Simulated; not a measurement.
# LaLu2O: what a guessed cell relaxes into, part 3 of 3

The task: take a trial cell of LaLu2O to zero force and stress.

DFT PBE, scalar-relativistic, plane waves, PAW.

**4. Relaxation on the finer mesh**

The end of the coarse run is made exact in the group found at a tolerance of 0.06 Å and reduced to its primitive cell.

The input, input.yaml:

```yaml
crystal:
  lattice:
    - [5.715342672, 0.0, 0.0]
    - [-2.857671336, 4.9496319453, 0.0]
    - [0.0, 0.0, 4.3506116454]
  atoms:
    - { symbol: La, position: [0.0, 0.0, 0.0] }
    - { symbol: Lu, position: [0.3333333333, 0.6666666667, 0.5] }
    - { symbol: Lu, position: [0.6666666667, 0.3333333333, 0.5] }
    - { symbol: O, position: [0.0, 0.0, 0.5] }
basis:
  ecutwfc: 420
kpoints:
  mp_grid: { grid: [12, 12, 10] }
hamiltonian:
  xc: pbe
scf:
  occupations: { method: gaussian, width: 0.1 }
output:
  forces: true
  stress: true
  eigenvalues: true
relax:
  adjacent_minimum: "off"
  f_tol: 0.01
  max_steps: 80
  cell: { stress_tol: 0.05 }
```

Run with:

```console
> dft run input.yaml --threads 1 --pin off --max-ram 2560MiB --backend cpu --events-out ev --progress --plain --runs-dir out
```

Output (excerpt; [...] marks lines left out):

```text
Warning: RAYON_NUM_THREADS=1 ignored (pool sized by the plan → 1); use --threads N
[...]
Pseudopotentials: kind: paw
Pseudopotential: La, paw, valence charge 11, recommended cutoff 420 eV (normal), La.paw
Pseudopotential: Lu, paw, valence charge 25, recommended cutoff 420 eV (normal), Lu.paw
Pseudopotential: O, paw, valence charge 6, recommended cutoff 420 eV (normal), O.paw
Functional definition: PBE
[...]
Crystal: 4 atoms, lattice volume = 123.074 Å³
[...]
  cell:  # Å, volume = 123.7545 Å³
    - [5.7355093024562835, 0.0, 0.0]
    - [-2.8677546512281418, 4.967096759569108, 0.0]
    - [0.0, 0.0, 4.343965453339013]
  atoms:
    - { symbol: La, position: [9.014629756288372e-36, -2.2419175394073382e-36, 0.0] }
    - { symbol: Lu, position: [0.33333333333333326, 0.6666666666666666, 0.5] }
    - { symbol: Lu, position: [0.6666666666666666, 0.33333333333333326, 0.5] }
    - { symbol: O, position: [1.227692262282562e-35, -1.6846047047524055e-36, 0.5] }
```

Run time: 1.8 min. Hardware: 1 thread of Intel Xeon Platinum 8488C (Sapphire Rapids), shared host; peak memory 0.77 GiB.

Relaxation path:

```
step  energy from step 1 (eV/cell)  largest force component (eV/Å)  pressure (GPa)  volume (Å³)
   1                        0.0000                          0.0000            0.09       123.07
   2                       -0.0002                          0.0000            0.02       123.55
   3                       -0.0001                          0.0000            0.01       123.75
   4                       -0.0006                          0.0000            0.02       123.75
```

Step 1 is the start. Step 4 repeats the geometry before it on a plane-wave basis chosen anew for that cell, so its energy need not be comparable with the rows above.

|  | before | after | change |
| --- | --- | --- | --- |
| a (Å) | 5.715 | 5.736 | +0.4 % |
| b (Å) | 5.715 | 5.736 | +0.4 % |
| c (Å) | 4.351 | 4.344 | -0.2 % |
| volume (Å³/atom) | 30.77 | 30.94 | +0.6 % |
| shortest distance (Å) | 2.175 | 2.172 | -0.2 % |
| space group (0.01 Å) | P6/mmm | P6/mmm | same |

Forces and stress were held to the start's 24 operations: a distortion of lower symmetry was not tested.

**5. A run with other settings**

The input, input.yaml:

```yaml
crystal:
  lattice:
    - [5.7355093025, 0.0, 0.0]
    - [-2.8677546512, 4.9670967596, 0.0]
    - [0.0, 0.0, 4.3439654533]
  atoms:
    - { symbol: La, position: [0.0, 0.0, 0.0] }
    - { symbol: Lu, position: [0.3333333333, 0.6666666667, 0.5] }
    - { symbol: Lu, position: [0.6666666667, 0.3333333333, 0.5] }
    - { symbol: O, position: [0.0, 0.0, 0.5] }
basis:
  ecutwfc: 420
kpoints:
  mp_grid: { grid: [12, 12, 10] }
hamiltonian:
  xc: pbe
scf:
  max_iter: 100
output:
  forces: true
  eigenvalues: true
  stress: true
```

Run with:

```console
> dft run input.yaml --threads 1 --pin off --max-ram 2560MiB --backend cpu --events-out ev --progress --plain --runs-dir out
```

Output:

```text
Error: YAML parse error: `scf.occupations.method` is required: fixed only where the cell keeps a band gap throughout the run, explicit beside scf.occupations.values (under evaluate: without them), else a smearing such as fermi_dirac (scf.occupations.width is optional; its entry in the input reference gives the default)
```

It took 0.02 s on 1 thread of Intel Xeon Platinum 8488C (Sapphire Rapids), shared host; peak memory 0.03 GiB.

**6. Diagnosis**

The program refused the input before any cycle. It says: «`scf.occupations.method` is required: fixed only where the cell keeps a band gap throughout the run, explicit beside scf.occupations.values (under evaluate: without them) ...»

The suspect setting: scf.occupations.method is missing; scf.occupations.width is missing. A block that this kind of run needs isn't there.

The cure: set scf.occupations.method to gaussian and scf.occupations.width to 0.1.

**7. Summary of results**

This closing draws on all 3 parts. Changes of volume or cell count from the first structure of part 1.

| quantity | value |
| --- | --- |
| symmetry at the end (tolerance 0.05 Å) | space group P6/mmm (No. 191) |
| conventional cell | a = 5.736 Å, b = 5.736 Å, c = 4.344 Å, α = 90.00°, β = 90.00°, γ = 120.00° |
| volume | 30.94 Å³/atom |
| energy over the elements (uncorrected; H, N, O, F and Cl as molecules) | -0.57 eV/atom |
| gap on the mesh | none (metal) |

**Reading.** The space group P6/mmm (No. 191) is kept, and the volume per atom grows by 25.0 % from the first guess. A negative formation energy is needed for stability but isn't enough; other structures and compounds were not set against it here. No finished test with a distortion of lower symmetry is shown, so the end may be a saddle point. The runs treat La, Lu without spin-orbit coupling. Spin polarisation is off in the runs that give these values; a magnetic solution could lie lower.
